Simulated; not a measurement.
# Na2PdSe2: a trial structure relaxed, part 3 of 3

Where does Na2PdSe2 go from the start given, ThCr2Si2 type (I4/mmm, No. 139)?

DFT PBE, scalar-relativistic, plane waves, PAW. The steps go on from the part before.

**5. Variant: hubbard.sites [{species: Pd, l: d, u_eff: 5.0}], hubbard.double_counting amf, accuracy high**

input.yaml

```yaml
crystal:
  lattice:
    - [-2.9244962255, 2.9244962255, 4.132147644]
    - [2.9244962255, -2.9244962255, 4.132147644]
    - [2.9244962255, 2.9244962255, -4.132147644]
  atoms:
    - { symbol: Na, position: [0.25, 0.75, 0.5] }
    - { symbol: Na, position: [0.75, 0.25, 0.5] }
    - { symbol: Pd, position: [0.0, 0.0, 0.0] }
    - { symbol: Se, position: [0.7161085249, 0.7161085249, 0.0] }
    - { symbol: Se, position: [0.2838914751, 0.2838914751, 0.0] }
basis:
  ecutwfc: 420
kpoints:
  mp_grid: { grid: [10, 10, 10] }
hamiltonian:
  xc: pbe
  hubbard: { sites: [{ species: Pd, l: d, u_eff: 5.0 }], double_counting: amf }
scf:
  occupations: { method: gaussian, width: 0.1 }
output:
  forces: true
  eigenvalues: true
  stress: true
relax:
  adjacent_minimum: "off"
  f_tol: 0.01
  max_steps: 80
  cell: { stress_tol: 0.05 }
accuracy: high
```

Launch:

```console
$ dft run input.yaml --threads 1 --pin off --max-ram 2560MiB --backend cpu --events-out ev --progress --plain --runs-dir out
```

The program printed:

```text
Warning: RAYON_NUM_THREADS=1 ignored (pool sized by the plan → 1); use --threads N
Na: projections on atomic orbitals take those of the free atom [He] 2s2 2p6 3s1, of charge +0.00 (hamiltonian.pseudopotentials.projection_atoms); the dataset's partial waves leave at most 1.8e-8 of an orbital's norm unspanned inside its sphere
Pd: projections on atomic orbitals take those of the free atom [Ar 3d10] 4s2 4p6 4d10, of charge +0.00 (hamiltonian.pseudopotentials.projection_atoms); the dataset's partial waves leave at most 1.0e-5 of an orbital's norm unspanned inside its sphere
Se: projections on atomic orbitals take those of the free atom [Ar] 3d10 4s2 4p4, of charge +0.00 (hamiltonian.pseudopotentials.projection_atoms); the dataset's partial waves leave at most 2.3e-6 of an orbital's norm unspanned inside its sphere
Engine: dft, aarch64-unknown-linux-gnu
Pseudopotentials: kind: paw
Pseudopotential: Na, paw, valence charge 9, recommended cutoff 420 eV (normal), Na.paw
Pseudopotential: Pd, paw, valence charge 18, recommended cutoff 420 eV (normal), Pd.paw
Pseudopotential: Se, paw, valence charge 16, recommended cutoff 420 eV (normal), Se.paw
Functional definition: PBE
  parameter kappa = 0.804
  parameter beta = 0.06672455060314922
  exchange = pbe_x(kappa = kappa, mu = beta*pi^2/3)
  correlation = pbe_c(beta = beta)
Crystal: 5 atoms, lattice volume = 141.364 Å³
Basis set: ecut = 420 eV, 2733 PW (Γ), exchange–correlation on 90×90×90 points (8 copies of the dense FFT grid, shifted against one another)
Bands: 41, of which v1, the nominal top of the filled ones, is band 34 counted from 1 (33 counted from 0)
Symmetry: 16 space group operations
Space group: I4/mmm (ITA 139), of the structure as read, at distance tolerance 5.2e-5 Å
k-points: 102 of 1000
Non-local potential: Na, projectors of the file, l = 0: 3, l = 1: 2, l = 2: 1
Non-local potential: Pd, projectors of the file, l = 0: 2, l = 1: 2, l = 2: 2, l = 3: 1
Non-local potential: Se, projectors of the file, l = 0: 2, l = 1: 2, l = 2: 3, l = 3: 1
PAW form: soft (Blöchl's): semilocal exchange-correlation on the pseudo side does not see the compensation charge
PAW one-centre angular grid: Na, 110 points (default); XC on 64 Gauss nodes
PAW one-centre angular grid: Pd, 590 points (default); XC on 64 Gauss nodes
PAW one-centre angular grid: Se, 590 points (default); XC on 64 Gauss nodes
Initial density: superposition of atomic densities (chi_scale 0.1, normalization cell, long waves kept (reshape's long-wave potential 0.00 eV rms))
Initial wavefunctions: pseudopotential atomic-orbital guess
Functional: x = pbe(κ = 0.804, μ = 0.2195149727645171), c = pbe(β = 0.06672455060314922)
SCF iter   1: F=—  HF=-20892.006333 eV  |F-HF|=—  |Δ(HF+E_count)|=         —  Δρ=1.31e-1  dr2=4.17e1  ethr=3.10e-3  ⟨swp⟩=6.2  Hψ=14907  notcnv=0
preconditioner: auto → LDOS  [metal: Δε(μ)=0.001 eV  Ē_g=7.221 eV  σ=0.100 eV  W_gap=0.00  n_scr=26 (ndim 8)  ℏωp=15.3 eV  f_vac=0.121  D(μ)=13.96/eV (n_scr^D=168)  β→1.0]
SCF iter   2: F=—  HF=-20887.903468 eV  |F-HF|=—  |Δ(HF+E_count)|=    4.10e0  Δρ=1.15e-1  dr2=2.81e1  ethr=3.10e-3  ⟨swp⟩=3.3  Hψ=9433  notcnv=0  defer=153
SCF iter   3: F=—  HF=-20886.612586 eV  |F-HF|=—  |Δ(HF+E_count)|=    1.29e0  Δρ=9.76e-2  dr2=1.76e1  ethr=3.10e-3  ⟨swp⟩=2.2  Hψ=8948  notcnv=0  defer=149
SCF iter   4: F=—  HF=-20885.098006 eV  |F-HF|=—  |Δ(HF+E_count)|=    1.51e0  Δρ=7.21e-2  dr2=6.70e0  ethr=3.10e-3  ⟨swp⟩=3.0  Hψ=9290  notcnv=0  defer=146
SCF iter   5: F=—  HF=-20885.060444 eV  |F-HF|=—  |Δ(HF+E_count)|=   3.76e-2  Δρ=4.27e-2  dr2=5.62e-1  ethr=3.10e-3  ⟨swp⟩=2.4  Hψ=6827  notcnv=0  defer=145
SCF iter   6: F=—  HF=-20885.709927 eV  |F-HF|=—  |Δ(HF+E_count)|=   6.49e-1  Δρ=2.04e-2  dr2=2.81e-1  ethr=8.27e-4  ⟨swp⟩=2.1  Hψ=8858  notcnv=0  defer=144
SCF iter   7: F=—  HF=-20885.880162 eV  |F-HF|=—  |Δ(HF+E_count)|=   1.70e-1  Δρ=9.91e-3  dr2=9.65e-2  ethr=4.13e-4  ⟨swp⟩=2.0  Hψ=7724  notcnv=0  defer=144
SCF iter   8: F=—  HF=-20885.896989 eV  |F-HF|=—  |Δ(HF+E_count)|=   1.68e-2  Δρ=4.80e-3  dr2=2.71e-2  ethr=1.42e-4  ⟨swp⟩=2.0  Hψ=7464  notcnv=0  defer=144
SCF iter   9: F=—  HF=-20885.905171 eV  |F-HF|=—  |Δ(HF+E_count)|=   8.18e-3  Δρ=1.32e-3  dr2=1.71e-3  ethr=3.98e-5  ⟨swp⟩=2.4  Hψ=6284  notcnv=0  defer=144
SCF iter  10: F=—  HF=-20885.905525 eV  |F-HF|=—  |Δ(HF+E_count)|=   3.54e-4  Δρ=5.88e-4  dr2=2.89e-4  ethr=2.52e-6  ⟨swp⟩=2.0  Hψ=5050  notcnv=0  defer=144
SCF iter  11: F=—  HF=-20885.905497 eV  |F-HF|=—  |Δ(HF+E_count)|=   2.74e-5  Δρ=1.81e-4  dr2=3.52e-5  ethr=4.25e-7  ⟨swp⟩=2.0  Hψ=5143  notcnv=0  defer=144
SCF iter  12: F=—  HF=-20885.905603 eV  |F-HF|=—  |Δ(HF+E_count)|=   1.05e-4  Δρ=7.12e-5  dr2=7.81e-6  ethr=5.18e-8  ⟨swp⟩=2.0  Hψ=5137  notcnv=0  defer=144
SCF iter  13: F=—  HF=-20885.905602 eV  |F-HF|=—  |Δ(HF+E_count)|=   1.04e-6  Δρ=3.37e-5  dr2=1.20e-6  ethr=1.15e-8  ⟨swp⟩=2.0  Hψ=5932  notcnv=0  defer=144
SCF iter  14: F=—  HF=-20885.905601 eV  |F-HF|=—  |Δ(HF+E_count)|=   1.93e-7  Δρ=2.14e-5  dr2=4.59e-7  ethr=1.76e-9  ⟨swp⟩=2.0  Hψ=6180  notcnv=0  defer=144
SCF iter  15: F=-20885.905601 eV  HF=-20885.905601 eV  |F-HF|=1.12e-8  |Δ(HF+E_count)|=   1.16e-7  Δρ=5.79e-6  dr2=1.96e-8  ethr=1.47e-10  ⟨swp⟩=9.5  Hψ=19407  notcnv=0
SCF 1 converged in 15 iterations: F = -20885.905601 eV  dr2 = 1.96e-8
relax step   1: F+E_penalty+E_count = -20885.90560123 eV  Δ(F+E_penalty+E_count) = +0.000e0 eV  max|allowed force component| = 2.661e-2 eV/Å  Δτ_max = 0.0000 Å  P = +0.142 GPa  Ω = 141.364 Å³  (15 SCF iters, dr2 threshold 1.00e-7 eV, accepted)
Crystal: 5 atoms, lattice volume = 142.810 Å³
Basis set: ecut = 420 eV, 2741 PW (Γ), exchange–correlation on 90×90×90 points (8 copies of the dense FFT grid, shifted against one another)
Initial density: handed on by an earlier stage of this run
Initial wavefunctions: those handed on with the density
iter 1 solved again at ethr=3.79e-6 eV; its pass at ethr=3.10e-3 eV (dr2=2.57e-3 eV) is discarded
SCF iter   1: F=—  HF=-20885.908237 eV  |F-HF|=—  |Δ(HF+E_count)|=         —  Δρ=1.46e-3  dr2=2.71e-3  ethr=3.79e-6  ⟨swp⟩=2.1  Hψ=20272  notcnv=0
preconditioner: auto → LDOS  [metal: Δε(μ)=0.017 eV  Ē_g=8.263 eV  σ=0.100 eV  W_gap=0.10  n_scr=26 (ndim 8)  ℏωp=15.2 eV  f_vac=0.187  D(μ)=6.29/eV (n_scr^D=58)  β→1.0]
SCF iter   2: F=—  HF=-20885.907710 eV  |F-HF|=—  |Δ(HF+E_count)|=   5.28e-4  Δρ=7.74e-4  dr2=7.80e-4  ethr=3.79e-6  ⟨swp⟩=2.0  Hψ=4999  notcnv=0
SCF iter   3: F=—  HF=-20885.907637 eV  |F-HF|=—  |Δ(HF+E_count)|=   7.27e-5  Δρ=5.15e-4  dr2=2.04e-4  ethr=1.15e-6  ⟨swp⟩=2.0  Hψ=7360  notcnv=0
SCF iter   4: F=—  HF=-20885.907548 eV  |F-HF|=—  |Δ(HF+E_count)|=   8.91e-5  Δρ=2.37e-4  dr2=4.17e-5  ethr=3.01e-7  ⟨swp⟩=2.0  Hψ=7542  notcnv=0
SCF iter   5: F=—  HF=-20885.907653 eV  |F-HF|=—  |Δ(HF+E_count)|=   1.05e-4  Δρ=9.68e-5  dr2=7.43e-6  ethr=6.13e-8  ⟨swp⟩=2.0  Hψ=6005  notcnv=0
SCF iter   6: F=—  HF=-20885.907655 eV  |F-HF|=—  |Δ(HF+E_count)|=   2.43e-6  Δρ=3.72e-5  dr2=1.57e-6  ethr=1.09e-8  ⟨swp⟩=2.7  Hψ=7187  notcnv=0
SCF iter   7: F=—  HF=-20885.907655 eV  |F-HF|=—  |Δ(HF+E_count)|=   1.63e-7  Δρ=2.29e-5  dr2=4.29e-7  ethr=2.30e-9  ⟨swp⟩=2.0  Hψ=7037  notcnv=0
SCF iter   8: F=-20885.907655 eV  HF=-20885.907655 eV  |F-HF|=1.95e-8  |Δ(HF+E_count)|=   1.24e-7  Δρ=1.34e-5  dr2=8.79e-8  ethr=1.35e-10  ⟨swp⟩=2.8  Hψ=15389  notcnv=0
the search or the solves at the SCF's close seem to have found levels that the self-consistency loop had missed (the run counts 1). By its estimate they hold under 1e-12 electrons; where the run keeps them, the occupations were computed again with them
SCF 2 converged in 8 iterations: F = -20885.907655 eV  dr2 = 8.79e-8
relax step   2: F+E_penalty+E_count = -20885.90765467 eV  Δ(F+E_penalty+E_count) = -2.053e-3 eV  max|allowed force component| = 2.470e-2 eV/Å  Δτ_max = 0.0194 Å  P = +0.087 GPa  Ω = 142.810 Å³  energy of the carried Pulay correction = -1.257e-4 eV  (8 SCF iters, dr2 threshold 9.19e-8 eV, accepted)
Crystal: 5 atoms, lattice volume = 146.067 Å³
Basis set: ecut = 420 eV, 2799 PW (Γ), exchange–correlation on 90×90×90 points (8 copies of the dense FFT grid, shifted against one another)
iter 1 solved again at ethr=2.17e-5 eV; its pass at ethr=3.10e-3 eV (dr2=1.47e-2 eV) is discarded
SCF iter   1: F=—  HF=-20885.913313 eV  |F-HF|=—  |Δ(HF+E_count)|=         —  Δρ=3.38e-3  dr2=1.48e-2  ethr=2.17e-5  ⟨swp⟩=1.5  Hψ=21605  notcnv=0
preconditioner: auto → LDOS  [metal: Δε(μ)=0.006 eV  Ē_g=8.269 eV  σ=0.100 eV  W_gap=0.04  n_scr=26 (ndim 8)  ℏωp=15.1 eV  f_vac=0.202  D(μ)=6.77/eV (n_scr^D=58)  β→1.0]
SCF iter   2: F=—  HF=-20885.910593 eV  |F-HF|=—  |Δ(HF+E_count)|=   2.72e-3  Δρ=1.85e-3  dr2=4.77e-3  ethr=2.17e-5  ⟨swp⟩=2.0  Hψ=4793  notcnv=0
SCF iter   3: F=—  HF=-20885.910130 eV  |F-HF|=—  |Δ(HF+E_count)|=   4.63e-4  Δρ=1.22e-3  dr2=1.15e-3  ethr=7.02e-6  ⟨swp⟩=2.0  Hψ=7369  notcnv=0
SCF iter   4: F=—  HF=-20885.909691 eV  |F-HF|=—  |Δ(HF+E_count)|=   4.39e-4  Δρ=6.03e-4  dr2=2.62e-4  ethr=1.69e-6  ⟨swp⟩=2.0  Hψ=7459  notcnv=0
SCF iter   5: F=—  HF=-20885.909715 eV  |F-HF|=—  |Δ(HF+E_count)|=   2.37e-5  Δρ=2.63e-4  dr2=5.32e-5  ethr=3.86e-7  ⟨swp⟩=2.0  Hψ=5997  notcnv=0
SCF iter   6: F=—  HF=-20885.909742 eV  |F-HF|=—  |Δ(HF+E_count)|=   2.71e-5  Δρ=9.75e-5  dr2=1.03e-5  ethr=7.83e-8  ⟨swp⟩=2.0  Hψ=5219  notcnv=0
SCF iter   7: F=—  HF=-20885.909842 eV  |F-HF|=—  |Δ(HF+E_count)|=   9.97e-5  Δρ=5.75e-5  dr2=2.62e-6  ethr=1.52e-8  ⟨swp⟩=2.0  Hψ=7043  notcnv=0
SCF iter   8: F=—  HF=-20885.909841 eV  |F-HF|=—  |Δ(HF+E_count)|=   1.04e-6  Δρ=3.80e-5  dr2=6.71e-7  ethr=3.85e-9  ⟨swp⟩=2.0  Hψ=7051  notcnv=0
SCF iter   9: F=—  HF=-20885.909841 eV  |F-HF|=—  |Δ(HF+E_count)|=   2.91e-7  Δρ=1.33e-5  dr2=8.45e-8  ethr=9.87e-10  ⟨swp⟩=2.0  Hψ=5127  notcnv=0
SCF iter  10: F=-20885.909841 eV  HF=-20885.909841 eV  |F-HF|=7.82e-10  |Δ(HF+E_count)|=   7.77e-8  Δρ=3.39e-6  dr2=9.04e-9  ethr=5.61e-11  ⟨swp⟩=5.0  Hψ=15666  notcnv=0
SCF 3 converged in 10 iterations: F = -20885.909841 eV  dr2 = 9.04e-9
relax step   3: F+E_penalty+E_count = -20885.90984098 eV  Δ(F+E_penalty+E_count) = -2.186e-3 eV  max|allowed force component| = 1.662e-2 eV/Å  Δτ_max = 0.0451 Å  P = +0.055 GPa  Ω = 146.067 Å³  energy of the carried Pulay correction = -4.040e-4 eV  (10 SCF iters, dr2 threshold 3.81e-8 eV, accepted)
[... 14 lines left out ...]
relax step   4: F+E_penalty+E_count = -20885.91013870 eV  Δ(F+E_penalty+E_count) = -2.977e-4 eV  max|allowed force component| = 8.092e-3 eV/Å  Δτ_max = 0.0175 Å  P = -0.021 GPa  Ω = 147.494 Å³  energy of the carried Pulay correction = -5.240e-4 eV  (9 SCF iters, dr2 threshold 7.28e-8 eV, accepted)
[... 18 lines left out ...]
relax step   5: F+E_penalty+E_count = -20885.91017886 eV  Δ(F+E_penalty+E_count) = -4.016e-5 eV  max|allowed force component| = 6.453e-3 eV/Å  Δτ_max = 0.0150 Å  P = +0.005 GPa  Ω = 148.374 Å³  energy of the carried Pulay correction = -5.973e-4 eV  (13 SCF iters, accepted)
[... 15 lines left out ...]
relax step   6: F+E_penalty+E_count = -20885.91017585 eV  Δ(F+E_penalty+E_count) = +3.014e-6 eV  max|allowed force component| = 4.491e-6 eV/Å  Δτ_max = 0.0038 Å  P = -0.001 GPa  Ω = 148.598 Å³  energy of the carried Pulay correction = -6.160e-4 eV  (11 SCF iters, accepted)
Initial wavefunctions: pseudopotential atomic-orbital guess (no wavefunctions were taken with the density)
iter 1 solved again at ethr=1.68e-7 eV; its pass at ethr=3.10e-3 eV (dr2=1.14e-4 eV) is discarded
SCF iter   1: F=—  HF=-20885.889071 eV  |F-HF|=—  |Δ(HF+E_count)|=         —  Δρ=5.68e-4  dr2=5.44e-5  ethr=1.68e-7  ⟨swp⟩=3.0  Hψ=25509  notcnv=0
preconditioner: auto → LDOS  [metal: Δε(μ)=0.010 eV  Ē_g=8.238 eV  σ=0.100 eV  W_gap=0.05  n_scr=26 (ndim 8)  ℏωp=14.9 eV  f_vac=0.215  D(μ)=7.29/eV (n_scr^D=60)  β→1.0]
SCF iter   2: F=—  HF=-20885.910787 eV  |F-HF|=—  |Δ(HF+E_count)|=   2.17e-2  Δρ=7.16e-5  dr2=1.27e-5  ethr=8.00e-8  ⟨swp⟩=2.6  Hψ=6221  notcnv=0
SCF iter   3: F=—  HF=-20885.910762 eV  |F-HF|=—  |Δ(HF+E_count)|=   2.52e-5  Δρ=4.57e-5  dr2=4.29e-6  ethr=1.87e-8  ⟨swp⟩=2.0  Hψ=5184  notcnv=0
SCF iter   4: F=—  HF=-20885.910868 eV  |F-HF|=—  |Δ(HF+E_count)|=   1.06e-4  Δρ=1.78e-5  dr2=8.31e-7  ethr=6.31e-9  ⟨swp⟩=2.4  Hψ=6610  notcnv=0
SCF iter   5: F=—  HF=-20885.910870 eV  |F-HF|=—  |Δ(HF+E_count)|=   1.63e-6  Δρ=9.38e-6  dr2=1.03e-7  ethr=1.22e-9  ⟨swp⟩=2.0  Hψ=7061  notcnv=0
SCF iter   6: F=—  HF=-20885.910871 eV  |F-HF|=—  |Δ(HF+E_count)|=   1.53e-6  Δρ=6.23e-6  dr2=5.21e-8  ethr=1.51e-10  ⟨swp⟩=2.1  Hψ=5336  notcnv=0
SCF iter   7: F=—  HF=-20885.910871 eV  |F-HF|=—  |Δ(HF+E_count)|=  3.93e-10  Δρ=2.47e-6  dr2=6.47e-9  ethr=7.67e-11  ⟨swp⟩=2.0  Hψ=5122  notcnv=0
SCF iter   8: F=—  HF=-20885.910871 eV  |F-HF|=—  |Δ(HF+E_count)|=   3.64e-9  Δρ=1.33e-6  dr2=1.55e-9  ethr=9.51e-12  ⟨swp⟩=2.0  Hψ=7534  notcnv=0
SCF iter   9: F=—  HF=-20885.910871 eV  |F-HF|=—  |Δ(HF+E_count)|=  2.29e-10  Δρ=6.94e-7  dr2=5.81e-10  ethr=2.28e-12  ⟨swp⟩=2.0  Hψ=7442  notcnv=0
SCF iter  10: F=—  HF=-20885.910871 eV  |F-HF|=—  |Δ(HF+E_count)|=  1.06e-10  Δρ=3.98e-7  dr2=1.32e-10  ethr=1.00e-12  ⟨swp⟩=2.0  Hψ=5255  notcnv=0
SCF iter  11: F=-20885.910871 eV  HF=-20885.910871 eV  |F-HF|=3.64e-12  |Δ(HF+E_count)|=  7.28e-12  Δρ=1.67e-7  dr2=1.95e-11  ethr=1.00e-12  ⟨swp⟩=4.0  Hψ=12813  notcnv=0
the search or the solves at the SCF's close seem to have found levels that the self-consistency loop had missed (the run counts 1). By its estimate they hold under 1e-12 electrons; where the run keeps them, the occupations were computed again with them
SCF 7 converged in 11 iterations: F = -20885.910871 eV  dr2 = 1.95e-11
relax step   7: F+E_penalty+E_count = -20885.91087119 eV  Δ(F+E_penalty+E_count) = -6.953e-4 eV  max|allowed force component| = 5.211e-4 eV/Å  Δτ_max = 0.0000 Å  P = -0.004 GPa  Ω = 148.598 Å³  stress off target by 7.28e-3 GPa  SCF on the basis re-selected at this cell (its energy is not comparable with the rows above)  (11 SCF iters)
basis re-selected at this cell: Δ(F+E_penalty+E_count) = -6.953e-4 eV, ΔP = -0.004 GPa vs the last step (what re-selecting the basis moved, of the pressure what is left beyond the Pulay correction that the steps carried, after the strain that the cell walked since its last selection, with what the two solves' SCF thresholds leave and, on support functions, any second-order correction that the steps lacked; it is no measure of the basis error at this ecutwfc). This SCF's stress stands 7.28e-3 GPa from its target on what of the cell is left free (relax.cell.stress_tol is 5.00e-2 GPa) and its largest allowed force component is 5.21e-4 eV/Å (relax.f_tol is 1.00e-2 eV/Å): within both
SCF converged after 11 iterations
Free energy (F): -20885.910871 eV
Harris-Foulkes:  -20885.910871 eV  (|F-HF|=3.64e-12)
Internal energy: -20885.874431 eV  (E = F + TS)
E sigma→0 (E₀):  -20885.892651 eV
Entropy (-TS):   -0.036440 eV (-7.288 meV/atom)
Fermi energy:    3.871318 eV
--- Per-component energies (eV) ---
  E_band       = -1700.476020
  E_kinetic    = 990.796832
  E_local      = -11850.259597  (includes V_loc(G=0)·N_el)
  E_nonlocal   = -743.808539
  E_hartree    = 5190.291126
  E_xc         = -453.279695
  E_vxc        = -505.512876  (∫ρ·V_xc dr)
  E_hubbard    = -0.107409  (on-site DFT+U / exact-exchange correction)
  E_vhub       = -0.214818  (the Hubbard potential's part of the band-sum identity)
  E_paw        = -8099.553981  (= ΣΔE_a)
  E_vpaw       = 27.941531  (= ΣTr[D̂ρ^β])
  E_aug_tail   = -0.001043  (compensation charges beyond the density's cutoff)
  E_ewald      = -5919.952124
  E_smearing   = -0.036440  (= −TS)
  E_closure    = -0.000000  (closes the sum)
  Σ components = -20885.910871   (vs F -20885.910871, Δ=0.00e0)
DFT+U double counting: amf (around mean field; hamiltonian.hubbard.double_counting)
--- Forces (eV/Å), atoms counted from 1 ---
  atom   1  Na     0.00000000     0.00000000     0.00000000
  atom   2  Na    -0.00000000     0.00000000     0.00000000
  atom   3  Pd    -0.00000000     0.00000000     0.00000000
  atom   4  Se     0.00000000    -0.00000000     0.00052107
  atom   5  Se     0.00000000    -0.00000000    -0.00052107
  max |Σ_I F_I| component: 2.39e-18 eV/Å
--- Stress (GPa, compression-positive) ---
       -0.007277       0.000000       0.000000
        0.000000      -0.007277       0.000000
        0.000000      -0.000000       0.001820
  P = ⅓ Tr σ = -0.0042 GPa (-0.042 kbar)
--- Band table (eV; the first three rows and the last of 102) ---
  k-point 0: bands = ["-79.8389", "-47.3920", "-47.3917", "-46.0378", "-45.3409", "-45.3409", "-42.8000", "-42.8000", "-42.7966", "-42.7964", "-42.7487", "-42.7487", "-42.7484", "-42.7484", "-42.7436", "-42.7354", "-19.3398", "-19.3373", "-19.3016", "-19.3016", "-19.2953", "-19.2953", "-8.2602", "-7.5397", "0.0749", "0.8956", "0.8956", "2.0554", "2.1093", "2.8623", "3.0830", "3.0830", "3.1834", "3.6184", "3.6184", "6.5051", "8.0142", "8.0142", "9.0502", "9.8955", "10.0058"]
  k-point 1: bands = ["-79.8389", "-47.3920", "-47.3917", "-46.0378", "-45.3409", "-45.3409", "-42.8001", "-42.8000", "-42.7966", "-42.7964", "-42.7487", "-42.7487", "-42.7484", "-42.7484", "-42.7436", "-42.7354", "-19.3398", "-19.3373", "-19.3018", "-19.3008", "-19.2962", "-19.2951", "-8.2426", "-7.5518", "0.0695", "0.8715", "0.9564", "2.0590", "2.0924", "2.6895", "2.8788", "3.0967", "3.3694", "3.5968", "3.6595", "6.5659", "7.7642", "8.2324", "9.2383", "10.0043", "10.2950"]
  k-point 2: bands = ["-79.8389", "-47.3919", "-47.3917", "-46.0378", "-45.3409", "-45.3409", "-42.8001", "-42.8001", "-42.7966", "-42.7964", "-42.7487", "-42.7487", "-42.7484", "-42.7484", "-42.7436", "-42.7354", "-19.3399", "-19.3371", "-19.3025", "-19.2988", "-19.2986", "-19.2948", "-8.1959", "-7.5831", "0.0549", "0.8090", "1.1127", "1.9574", "2.0695", "2.2730", "2.9268", "3.1323", "3.3694", "3.5456", "3.7836", "6.8079", "7.3170", "8.7576", "9.7740", "10.1987", "10.9017"]
  k-point 101: bands = ["-79.8389", "-47.3919", "-47.3919", "-46.0378", "-45.3409", "-45.3409", "-42.8001", "-42.8000", "-42.7966", "-42.7964", "-42.7487", "-42.7487", "-42.7484", "-42.7484", "-42.7436", "-42.7354", "-19.3410", "-19.3362", "-19.3020", "-19.3020", "-19.2950", "-19.2950", "-7.9452", "-7.8546", "-0.1086", "1.4519", "1.4519", "1.6527", "1.6527", "2.0115", "2.1417", "2.6987", "3.2914", "4.2567", "4.2567", "7.7033", "8.2536", "9.3052", "10.3488", "10.3488", "10.4618"]
Occupation matrices written to <dir>
--- Relaxed structure (6 steps of the walk, 6 accepted, 1 SCFs on fresh bases) ---
  F+E_penalty+E_count = -20885.91087119 eV   max|allowed force component| = 5.211e-4 eV/Å   (the final SCF, on the basis selected at the relaxed cell)
  cell:  # Å, volume = 148.5983 Å³
    - [-2.938958330938963, 2.938958330938963, 4.300975691903076]
    - [2.938958330938963, -2.938958330938963, 4.300975691903076]
    - [2.938958330938963, 2.938958330938963, -4.300975691903076]
  atoms:
    - { symbol: Na, position: [0.25000000000000006, 0.75, 0.5] }
    - { symbol: Na, position: [0.75, 0.25000000000000006, 0.5] }
    - { symbol: Pd, position: [4.198115908311448e-19, 4.1981159083114473e-19, -5.998344994680918e-35] }
    - { symbol: Se, position: [0.7283099249331803, 0.7283099249331803, -2.3630670796363787e-35] }
    - { symbol: Se, position: [0.2716900750668198, 0.2716900750668198, 3.427473164052896e-36] }
```

Wall time 3.8 min (1 thread of Arm Neoverse V2, shared host); peak memory 1.1 GiB.

| run | ending | energy change | pressure (GPa) | gap (eV) | force (eV/Å) | cycles | time |
| --- | --- | --- | --- | --- | --- | --- | --- |
| step 4 | converged | 0 | 0.0 | 0.00 | 0.00 | - | 2.3 min |
| variant | converged | -19.3 meV/atom (Hubbard term changed: no physical gain or loss) | 0.0 | 0.00 | 0.00 | - | 3.8 min |

Changing the Hubbard U, double counting of the Hubbard term and accuracy level moves the energy by -19.3 meV/atom, and the final volume goes from 144.33 to 148.60 Å³. The U term adds an energy of its own, so the shift says nothing about which run is better. Cost: 3.8 min against 2.3 min.

**6. Results**

This closing draws on all 3 parts. Changes of volume or cell count from the first structure of part 1.

Formation energies count from the elements, computed with the same settings in runs not shown here.

| quantity | value |
| --- | --- |
| cell (conventional) | a = 5.861 Å, b = 5.861 Å, c = 8.404 Å, α = 90.00°, β = 90.00°, γ = 90.00° |
| space group | I4/mmm (No. 139) |
| volume | 28.87 Å³/atom |
| gap on the mesh | none (metal) |
| formation energy from the elements | -0.391 eV/atom |

What this shows: The space group stayed I4/mmm, and from the first guess the volume went from 22.18 to 28.87 Å³/atom. With -0.39 eV/atom it lies under the elements, which doesn't yet make it stable against other compounds of them.
